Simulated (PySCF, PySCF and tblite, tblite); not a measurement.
# C7H3N3: conformers and averaged spectra

Aim: find the conformers of C7H3N3 (`N#CC=C=CC(C#N)C#N`), weigh them, and average their properties.

Programs: PySCF 2.14.0 with density-fitted response routines of our own, and tblite 0.8.0. All values are computed, except where a source is named. Atoms count from 0 throughout.

## (1) The starting structure

13 atoms, charge 0, multiplicity 1; geometry from: MMFF94s geometry.

Bonds of the start (Å): C1–C2 1.40, C2–C3 1.30, C2–H10 1.09, C3–C4 1.31, C4–C5 1.52, C4–H11 1.08, C5–C6 1.47, C5–C8 1.47, C5–H12 1.11, C6–N7 1.16, C8–N9 1.16, N0–C1 1.18.

## (2) GFN2-xTB relaxation, conformer 1

What the job is given:

```
{"job": {"xc": "GFN2-xTB", "basis": "xTB", "kind": "relax"}, "charge": 0, "multiplicity": 1}
N      4.049700     0.402400     1.406500
C      3.132400     0.283700     0.681700
C      2.045000     0.121300    -0.183400
C      0.831300     0.092000     0.293600
C     -0.376800     0.042600     0.803500
C     -1.667100    -0.114900     0.012000
C     -1.686000    -1.406200    -0.688700
N     -1.703200    -2.435200    -1.215800
C     -1.850700     1.019700    -0.898900
N     -2.017300     1.930100    -1.602300
H      2.216100     0.041800    -1.252300
H     -0.485600     0.129200     1.877200
H     -2.492200    -0.106100     0.749100
```

Started as:

```bash
OMP_NUM_THREADS=1 python ens_run.py task.json out
```

One launch serves the whole session.

Standard output:

```text
step      E/eV     max force
  0    -680.29255    2.960
  1    -679.93442    8.564
  2    -680.38802    0.842
  3    -680.40485    1.138
  4    -680.45982    1.580
  5    -680.09028    5.769
  6    -680.59497    4.373
  7    -680.55123    6.104
  8    -680.69628    2.027
  9    -680.79539    2.354
 10    -681.02476    3.154
 11    -681.15365    2.739
 12    -681.33466    1.507
 13    -681.40938    1.196
 14    -681.48711    1.776
 15    -681.57619    2.184
 16    -681.66605    1.372
 17    -681.73300    1.263
 18    -681.79332    0.775
 19    -681.88587    1.231
 20    -681.94283    0.748
 21    -681.97025    0.538
 22    -681.99551    0.824
 23    -682.02191    0.795
 24    -682.04273    0.629
 25    -682.06784    0.553
 26    -682.08671    0.734
 27    -682.11358    0.480
 28    -682.13878    0.926
 29    -682.16911    0.589
 30    -682.19283    1.245
 31    -682.22130    0.670
 32    -682.24735    0.514
 33    -682.26811    0.644
 34    -682.28220    0.363
 35    -682.29430    0.306
 36    -682.30739    0.415
 37    -682.31762    0.626
 38    -682.32517    0.644
 39    -682.33458    0.271
 40    -682.35150    0.575
 41    -682.37495    0.982
 42    -682.39748    1.200
 43    -682.40964    0.285
 44    -682.41753    0.366
 45    -682.42423    0.469
 46    -682.43201    0.536
 47    -682.44107    0.202
 48    -682.44398    0.307
 49    -682.44657    0.185
 50    -682.45110    0.177
 51    -682.45391    0.230
 52    -682.45680    0.173
 53    -682.45860    0.206
 54    -682.46030    0.224
 55    -682.46198    0.217
 56    -682.46391    0.167
 57    -682.46595    0.105
 58    -682.46820    0.149
 59    -682.47098    0.225
 60    -682.47413    0.247
 61    -682.47681    0.444
 62    -682.47871    0.139
 63    -682.48061    0.120
 64    -682.48251    0.198
 65    -682.48395    0.186
 66    -682.48561    0.160
 67    -682.48712    0.125
 68    -682.48897    0.128
 69    -682.49121    0.121
 70    -682.49248    0.104
 71    -682.49318    0.093
 72    -682.49352    0.044
 73    -682.49374    0.042
 74    -682.49385    0.037
 75    -682.49385    0.037
 76    -682.49385    0.082
 77    -682.49392    0.024
 78    -682.49399    0.039
 79    -682.49405    0.126
 80    -682.49412    0.085
 81    -682.49416    0.088
 82    -682.49423    0.027
 83    -682.49429    0.038
 84    -682.49432    0.102
 85    -682.49442    0.060
 86    -682.49447    0.036
 87    -682.49456    0.046
 88    -682.49466    0.069
 89    -682.49480    0.077
 90    -682.49491    0.049
 91    -682.49499    0.026
 92    -682.49503    0.030
 93    -682.49507    0.035
 94    -682.49510    0.024
 95    -682.49514    0.014
 96    -682.49516    0.016
 97    -682.49520    0.027
 98    -682.49525    0.031
 99    -682.49532    0.037
100    -682.49543    0.041
101    -682.49553    0.030
102    -682.49561    0.026
103    -682.49569    0.026
104    -682.49578    0.030
105    -682.49588    0.034
106    -682.49596    0.027
107    -682.49603    0.025
108    -682.49612    0.032
109    -682.49623    0.035
110    -682.49633    0.032
111    -682.49641    0.022
112    -682.49647    0.018
113    -682.49653    0.027
114    -682.49663    0.034
115    -682.49674    0.033
116    -682.49687    0.028
117    -682.49702    0.039
118    -682.49726    0.057
119    -682.49763    0.080
120    -682.49808    0.074
121    -682.49841    0.040
122    -682.49857    0.071
123    -682.49875    0.095
124    -682.49901    0.070
125    -682.49975    0.083
126    -682.50004    0.045
127    -682.50029    0.067
128    -682.50047    0.036
129    -682.50065    0.030
130    -682.50084    0.042
131    -682.50100    0.036
132    -682.50120    0.036
133    -682.50139    0.042
134    -682.50160    0.067
135    -682.50189    0.112
136    -682.50218    0.076
137    -682.50232    0.187
138    -682.50253    0.033
139    -682.50259    0.024
140    -682.50264    0.018
141    -682.50268    0.024
142    -682.50274    0.054
143    -682.50279    0.029
144    -682.50282    0.027
145    -682.50286    0.020
146    -682.50289    0.021
147    -682.50292    0.026
148    -682.50293    0.008
149    -682.50294    0.007
150    -682.50295    0.007
151    -682.50295    0.008
152    -682.50296    0.006
153    -682.50297    0.006
154    -682.50297    0.004
```

Hardware: 1 thread of Arm Neoverse V1, shared host.

Gain 2.210 eV; displacement 0.94 Å root mean square.

**GFN2-xTB relaxation, conformer 2**

What the job is given:

```
{"job": {"xc": "GFN2-xTB", "basis": "xTB", "kind": "relax"}, "charge": 0, "multiplicity": 1}
N      2.984300     1.410300    -1.911400
C      2.688200     0.582800    -1.166700
C      2.339500    -0.439500    -0.233500
C      1.090800    -0.523400     0.136500
C     -0.152500    -0.628600     0.536100
C     -1.281600     0.273900     0.063500
C     -1.836300     0.992100     1.220600
N     -2.255900     1.559400     2.149700
C     -2.287300    -0.534400    -0.629500
N     -3.084400    -1.178300    -1.183800
H      3.087900    -1.114400     0.129400
H     -0.411300    -1.417400     1.238500
H     -0.885900     1.018100    -0.629200
```

Standard output:

```text
step      E/eV     max force
  0    -680.29556    3.094
  1    -679.95707    9.444
  2    -680.40741    0.893
  3    -680.41550    1.312
  4    -680.43353    0.609
  5    -680.46950    1.936
  6    -680.47384    4.587
  7    -680.60386    2.485
  8    -680.77521    1.433
  9    -680.87608    6.081
 10    -681.13761    1.706
 11    -681.24138    1.555
 12    -681.40005    1.627
 13    -681.49002    1.192
 14    -681.60652    0.960
 15    -681.71444    1.347
 16    -681.78658    1.091
 17    -681.87274    1.005
 18    -681.96553    1.017
 19    -682.05207    0.743
 20    -682.10309    0.677
 21    -682.13620    0.749
 22    -682.10251    3.598
 23    -682.17520    0.627
 24    -682.18939    0.508
 25    -682.21681    0.412
 26    -682.22818    0.422
 27    -682.27103    0.745
 28    -682.29820    0.782
 29    -682.31853    0.531
 30    -682.33650    0.724
 31    -682.35817    0.553
 32    -682.38453    0.510
 33    -682.40442    0.362
 34    -682.41186    0.343
 35    -682.42364    0.250
 36    -682.43051    0.289
 37    -682.43543    0.179
 38    -682.43911    0.187
 39    -682.44317    0.155
 40    -682.44727    0.252
 41    -682.45118    0.205
 42    -682.45506    0.251
 43    -682.45856    0.213
 44    -682.46129    0.178
 45    -682.46547    0.158
 46    -682.46853    0.133
 47    -682.47057    0.146
 48    -682.47203    0.152
 49    -682.47376    0.200
 50    -682.47611    0.206
 51    -682.47836    0.116
 52    -682.47960    0.105
 53    -682.48069    0.107
 54    -682.48248    0.114
 55    -682.48449    0.154
 56    -682.48607    0.106
 57    -682.48717    0.194
 58    -682.48834    0.089
 59    -682.48963    0.142
 60    -682.49139    0.127
 61    -682.49265    0.110
 62    -682.49348    0.087
 63    -682.49413    0.086
 64    -682.49483    0.079
 65    -682.49537    0.072
 66    -682.49568    0.086
 67    -682.49587    0.073
 68    -682.49609    0.066
 69    -682.49642    0.055
 70    -682.49676    0.061
 71    -682.49698    0.058
 72    -682.49712    0.058
 73    -682.49727    0.067
 74    -682.49746    0.049
 75    -682.49769    0.049
 76    -682.49788    0.057
 77    -682.49801    0.056
 78    -682.49814    0.075
 79    -682.49831    0.068
 80    -682.49841    0.053
 81    -682.49847    0.038
 82    -682.49847    0.038
 83    -682.49847    0.083
 84    -682.49852    0.024
 85    -682.49856    0.024
 86    -682.49857    0.038
 87    -682.49859    0.034
 88    -682.49860    0.033
 89    -682.49863    0.031
 90    -682.49867    0.039
 91    -682.49871    0.072
 92    -682.49872    0.066
 93    -682.49876    0.016
 94    -682.49878    0.011
 95    -682.49884    0.044
 96    -682.49889    0.046
 97    -682.49894    0.029
 98    -682.49899    0.017
 99    -682.49903    0.028
100    -682.49906    0.026
101    -682.49908    0.015
102    -682.49911    0.014
103    -682.49914    0.025
104    -682.49917    0.028
105    -682.49920    0.018
106    -682.49924    0.019
107    -682.49928    0.022
108    -682.49932    0.033
109    -682.49938    0.031
110    -682.49945    0.025
111    -682.49950    0.022
112    -682.49956    0.026
113    -682.49961    0.030
114    -682.49966    0.022
115    -682.49971    0.016
116    -682.49975    0.018
117    -682.49980    0.021
118    -682.49986    0.024
119    -682.49996    0.030
120    -682.50009    0.032
121    -682.50022    0.030
122    -682.50033    0.041
123    -682.50048    0.041
124    -682.50071    0.042
125    -682.50105    0.065
126    -682.50141    0.067
127    -682.50166    0.063
128    -682.50173    0.044
129    -682.50179    0.053
130    -682.50185    0.031
131    -682.50189    0.013
132    -682.50193    0.028
133    -682.50196    0.018
134    -682.50198    0.018
135    -682.50201    0.024
136    -682.50204    0.032
137    -682.50208    0.026
138    -682.50211    0.015
139    -682.50214    0.020
140    -682.50218    0.037
141    -682.50223    0.048
142    -682.50229    0.038
143    -682.50234    0.020
144    -682.50239    0.020
145    -682.50244    0.039
146    -682.50248    0.043
147    -682.50252    0.024
148    -682.50253    0.011
149    -682.50254    0.016
150    -682.50256    0.038
151    -682.50257    0.031
152    -682.50259    0.037
153    -682.50260    0.019
154    -682.50261    0.016
155    -682.50261    0.011
156    -682.50263    0.012
157    -682.50263    0.009
158    -682.50264    0.008
159    -682.50264    0.010
160    -682.50266    0.018
161    -682.50267    0.020
162    -682.50269    0.011
163    -682.50270    0.013
164    -682.50272    0.014
165    -682.50273    0.013
166    -682.50273    0.005
167    -682.50273    0.002
```

Hardware: 1 thread of Arm Neoverse V1, shared host.

Gain 2.207 eV; displacement 0.81 Å root mean square.

## (3) Shieldings, conformer 1: KT3/pcSseg-1 in dimethylsulfoxide

What the job is given:

```
{"job": {"xc": "KT3", "basis": "pcSseg-1", "solvent": "dimethylsulfoxide", "kind": "nmr", "pop": true}, "charge": 0, "multiplicity": 1}
N      3.373187     1.874592     1.148160
C      2.801774     1.030232     0.626982
C      2.112239    -0.021553    -0.015507
C      0.900147    -0.358283     0.329080
C     -0.307254    -0.650081     0.691479
C     -1.544647    -0.038346     0.051943
C     -2.318608    -1.090991    -0.583659
N     -2.903004    -1.939961    -1.072943
C     -1.194724     0.954921    -0.946659
N     -0.903821     1.725715    -1.735436
H      2.652174    -0.538997    -0.798143
H     -0.504579    -1.383022     1.462410
H     -2.167273     0.436261     0.824565
```

Standard output:

```text
coarse grid: 12648 points
cycle   1  E = -439.4193963711  dE =  1.573e+00  |g| = 7.294e-01  |ddm| = 3.918e+00
cycle   2  E = -438.6585656058  dE =  7.608e-01  |g| = 1.924e+00  |ddm| = 2.378e+00
cycle   3  E = -439.5270557306  dE = -8.685e-01  |g| = 2.422e-01  |ddm| = 1.760e+00
cycle   4  E = -439.5412497605  dE = -1.419e-02  |g| = 7.620e-02  |ddm| = 2.371e-01
cycle   5  E = -439.5418057254  dE = -5.560e-04  |g| = 5.897e-02  |ddm| = 8.721e-02
cycle   6  E = -439.5425774040  dE = -7.717e-04  |g| = 1.165e-02  |ddm| = 4.359e-02
cycle   7  E = -439.5426089603  dE = -3.156e-05  |g| = 4.238e-03  |ddm| = 1.301e-02
cycle   8  E = -439.5426136081  dE = -4.648e-06  |g| = 1.064e-03  |ddm| = 4.002e-03
final grid: 127552 points
cycle   9  E = -439.5136599419  dE = -2.874e-04  |g| = 9.087e-03  |ddm| = 1.035e-01
cycle  10  E = -439.5136107855  dE =  4.916e-05  |g| = 1.736e-02  |ddm| = 2.306e-02
cycle  11  E = -439.5136695415  dE = -5.876e-05  |g| = 6.052e-03  |ddm| = 1.601e-02
cycle  12  E = -439.5136780583  dE = -8.517e-06  |g| = 1.046e-03  |ddm| = 4.175e-03
cycle  13  E = -439.5136782785  dE = -2.202e-07  |g| = 4.425e-04  |ddm| = 1.019e-03
cycle  14  E = -439.5136783183  dE = -3.981e-08  |g| = 1.598e-04  |ddm| = 3.667e-04
cycle  15  E = -439.5136783237  dE = -5.370e-09  |g| = 5.535e-05  |ddm| = 1.439e-04
cycle  16  E = -439.5136783244  dE = -7.392e-10  |g| = 1.658e-05  |ddm| = 5.784e-05
converged SCF energy = -439.5136783244

GIAO shielding tensors (ppm)
atom      isotropic    diamagn.    paramagn.     s11        s22        s33       span
  0 N      -17.566     342.805    -360.371   -147.127   -146.528    240.957    388.084
  1 C       76.542     261.414    -184.872    -29.024    -26.263    284.913    313.937
  2 C      112.321     259.243    -146.922     43.909    131.475    161.578    117.669
  3 C      -29.847     259.388    -289.235    -55.787    -17.375    -16.379     39.408
  4 C       95.080     258.292    -163.212     23.793    114.615    146.832    123.040
  5 C      160.271     248.528     -88.257    149.578    164.726    166.508     16.930
  6 C       78.223     260.561    -182.339    -29.601    -26.070    290.339    319.940
  7 N       -3.339     340.326    -343.664   -156.596   -145.420    292.000    448.595
  8 C       78.900     261.731    -182.831    -29.126    -23.794    289.619    318.745
  9 N       -7.360     342.626    -349.986   -161.108   -154.330    293.359    454.467
 10 H       25.624      28.095      -2.471     22.115     26.501     28.256      6.141
 11 H       25.415      29.836      -4.421     22.417     26.247     27.581      5.164
 12 H       26.698      25.398       1.300     23.652     24.278     32.165      8.512
```

It took 21 s on 1 thread of Arm Neoverse V1, shared host; peak memory 0.72 GiB.

Key values: HOMO -7.42 eV, LUMO -2.70 eV; dipole 4.50 D.

## (4) Single-point energy, conformer 1: PBE0/def2-SVP in dimethylsulfoxide

The job, as its differences from that of step 3:

```diff
@@ -1,2 +1,2 @@
-{"job": {"xc": "KT3", "basis": "pcSseg-1", "solvent": "dimethylsulfoxide", "kind": "nmr", "pop": true}, "charge": 0, "multiplicity": 1}
+{"job": {"xc": "PBE0", "basis": "def2-SVP", "solvent": "dimethylsulfoxide", "kind": "sp"}, "charge": 0, "multiplicity": 1}
 N      3.373187     1.874592     1.148160
```

Standard output:

```text
coarse grid: 12648 points
cycle   1  E = -431.6831162413  dE =  1.709e+00  |g| = 6.702e-01  |ddm| = 4.684e+00
cycle   2  E = -431.2885299793  dE =  3.946e-01  |g| = 1.491e+00  |ddm| = 1.852e+00
cycle   3  E = -431.7915437062  dE = -5.030e-01  |g| = 6.850e-02  |ddm| = 1.238e+00
cycle   4  E = -431.7918444816  dE = -3.008e-04  |g| = 6.325e-02  |ddm| = 1.145e-01
cycle   5  E = -431.7925834686  dE = -7.390e-04  |g| = 2.424e-02  |ddm| = 5.755e-02
cycle   6  E = -431.7927179468  dE = -1.345e-04  |g| = 3.200e-03  |ddm| = 2.032e-02
cycle   7  E = -431.7927202828  dE = -2.336e-06  |g| = 9.938e-04  |ddm| = 4.592e-03
final grid: 127552 points
cycle   8  E = -431.8498389185  dE = -2.243e-05  |g| = 4.232e-03  |ddm| = 2.514e-02
cycle   9  E = -431.8498404638  dE = -1.545e-06  |g| = 3.626e-03  |ddm| = 1.010e-02
cycle  10  E = -431.8498437427  dE = -3.279e-06  |g| = 1.192e-03  |ddm| = 4.703e-03
cycle  11  E = -431.8498440707  dE = -3.280e-07  |g| = 1.990e-04  |ddm| = 1.112e-03
cycle  12  E = -431.8498440781  dE = -7.350e-09  |g| = 8.353e-05  |ddm| = 2.428e-04
cycle  13  E = -431.8498440795  dE = -1.355e-09  |g| = 3.635e-05  |ddm| = 8.667e-05
cycle  14  E = -431.8498440797  dE = -2.835e-10  |g| = 9.924e-06  |ddm| = 3.287e-05
converged SCF energy = -431.8498440797
```

It took 9.6 s on 1 thread of Arm Neoverse V1, shared host; peak memory 0.63 GiB.

Key values: HOMO -8.50 eV, LUMO -1.70 eV; dipole 4.56 D.

## (5) Shieldings, conformer 2: KT3/pcSseg-1 in dimethylsulfoxide

What the job is given:

```
{"job": {"xc": "KT3", "basis": "pcSseg-1", "solvent": "dimethylsulfoxide", "kind": "nmr", "pop": false}, "charge": 0, "multiplicity": 1}
N      3.341090    -0.095380    -2.465072
C      2.868592    -0.021362    -1.424708
C      2.299063     0.088302    -0.136970
C      1.070629    -0.277635     0.108006
C     -0.156064    -0.624348     0.326340
C     -1.318935     0.347194     0.196721
C     -1.884014     0.585649     1.513466
N     -2.302916     0.752660     2.561440
C     -2.339571    -0.221221    -0.665167
N     -3.130255    -0.691736    -1.339365
H      2.945609     0.483521     0.636845
H     -0.413803    -1.628608     0.634797
H     -0.983813     1.303450    -0.226271
```

Standard output:

```text
coarse grid: 12648 points
cycle   1  E = -439.4208937855  dE =  1.570e+00  |g| = 7.294e-01  |ddm| = 3.865e+00
cycle   2  E = -438.6675596352  dE =  7.533e-01  |g| = 1.916e+00  |ddm| = 2.353e+00
cycle   3  E = -439.5288531807  dE = -8.613e-01  |g| = 2.389e-01  |ddm| = 1.743e+00
cycle   4  E = -439.5426259454  dE = -1.377e-02  |g| = 7.626e-02  |ddm| = 2.226e-01
cycle   5  E = -439.5431266607  dE = -5.007e-04  |g| = 6.034e-02  |ddm| = 8.807e-02
cycle   6  E = -439.5439561304  dE = -8.295e-04  |g| = 9.536e-03  |ddm| = 4.370e-02
cycle   7  E = -439.5439778995  dE = -2.177e-05  |g| = 2.904e-03  |ddm| = 1.062e-02
cycle   8  E = -439.5439800724  dE = -2.173e-06  |g| = 1.033e-03  |ddm| = 3.305e-03
final grid: 127552 points
cycle   9  E = -439.5147317305  dE = -2.897e-04  |g| = 8.962e-03  |ddm| = 9.549e-02
cycle  10  E = -439.5146875230  dE =  4.421e-05  |g| = 1.672e-02  |ddm| = 2.231e-02
cycle  11  E = -439.5147406796  dE = -5.316e-05  |g| = 6.095e-03  |ddm| = 1.550e-02
cycle  12  E = -439.5147493290  dE = -8.649e-06  |g| = 9.557e-04  |ddm| = 4.090e-03
cycle  13  E = -439.5147495296  dE = -2.006e-07  |g| = 4.269e-04  |ddm| = 1.011e-03
cycle  14  E = -439.5147495671  dE = -3.748e-08  |g| = 1.871e-04  |ddm| = 3.699e-04
cycle  15  E = -439.5147495746  dE = -7.500e-09  |g| = 4.529e-05  |ddm| = 1.566e-04
cycle  16  E = -439.5147495750  dE = -4.866e-10  |g| = 1.580e-05  |ddm| = 5.221e-05
converged SCF energy = -439.5147495750

GIAO shielding tensors (ppm)
atom      isotropic    diamagn.    paramagn.     s11        s22        s33       span
  0 N      -17.622     342.520    -360.143   -148.468   -145.949    241.550    390.018
  1 C       76.720     260.895    -184.175    -28.735    -25.870    284.767    313.502
  2 C      115.079     258.429    -143.350     50.395    133.464    161.376    110.981
  3 C      -32.536     257.473    -290.009    -60.475    -19.785    -17.347     43.128
  4 C       96.989     260.418    -163.429     22.460    119.846    148.661    126.201
  5 C      160.532     243.100     -82.568    150.392    165.146    166.057     15.665
  6 C       77.918     259.427    -181.508    -30.061    -26.291    290.106    320.167
  7 N       -3.702     340.162    -343.864   -155.816   -144.198    288.907    444.722
  8 C       77.889     259.668    -181.780    -30.447    -25.870    289.983    320.430
  9 N       -3.616     340.730    -344.346   -154.971   -148.871    292.993    447.964
 10 H       25.760      27.012      -1.252     22.034     26.746     28.501      6.467
 11 H       25.512      30.439      -4.927     23.052     25.974     27.509      4.457
 12 H       26.998      27.390      -0.391     24.733     24.887     31.374      6.641
```

It took 19 s on 1 thread of Arm Neoverse V1, shared host; peak memory 0.75 GiB.

This run: HOMO -7.40 eV, LUMO -2.73 eV; dipole 3.74 D.

## (6) Single-point energy, conformer 2: PBE0/def2-SVP in dimethylsulfoxide

The job, as its differences from that of step 5:

```diff
@@ -1,2 +1,2 @@
-{"job": {"xc": "KT3", "basis": "pcSseg-1", "solvent": "dimethylsulfoxide", "kind": "nmr", "pop": false}, "charge": 0, "multiplicity": 1}
+{"job": {"xc": "PBE0", "basis": "def2-SVP", "solvent": "dimethylsulfoxide", "kind": "sp"}, "charge": 0, "multiplicity": 1}
 N      3.341090    -0.095380    -2.465072
```

Standard output:

```text
coarse grid: 12648 points
cycle   1  E = -431.6839797409  dE =  1.705e+00  |g| = 6.693e-01  |ddm| = 4.688e+00
cycle   2  E = -431.2942363877  dE =  3.897e-01  |g| = 1.483e+00  |ddm| = 1.742e+00
cycle   3  E = -431.7920117223  dE = -4.978e-01  |g| = 6.845e-02  |ddm| = 1.161e+00
cycle   4  E = -431.7922211220  dE = -2.094e-04  |g| = 6.568e-02  |ddm| = 1.126e-01
cycle   5  E = -431.7930443475  dE = -8.232e-04  |g| = 2.362e-02  |ddm| = 5.942e-02
cycle   6  E = -431.7931726546  dE = -1.283e-04  |g| = 3.240e-03  |ddm| = 1.949e-02
cycle   7  E = -431.7931750056  dE = -2.351e-06  |g| = 9.767e-04  |ddm| = 4.329e-03
final grid: 127552 points
cycle   8  E = -431.8500776234  dE = -2.308e-05  |g| = 4.366e-03  |ddm| = 2.823e-02
cycle   9  E = -431.8500788468  dE = -1.223e-06  |g| = 4.008e-03  |ddm| = 1.023e-02
cycle  10  E = -431.8500825651  dE = -3.718e-06  |g| = 1.033e-03  |ddm| = 4.652e-03
cycle  11  E = -431.8500828376  dE = -2.726e-07  |g| = 1.398e-04  |ddm| = 1.075e-03
cycle  12  E = -431.8500828422  dE = -4.552e-09  |g| = 4.644e-05  |ddm| = 1.890e-04
cycle  13  E = -431.8500828425  dE = -3.038e-10  |g| = 3.267e-05  |ddm| = 6.048e-05
cycle  14  E = -431.8500828427  dE = -2.291e-10  |g| = 4.855e-06  |ddm| = 2.770e-05
converged SCF energy = -431.8500828427
```

Wall time 9.3 s (1 thread of Arm Neoverse V1, shared host); peak memory 0.62 GiB.

This run: HOMO -8.48 eV, LUMO -1.73 eV; dipole 3.74 D.

[end of part 1 of 2]
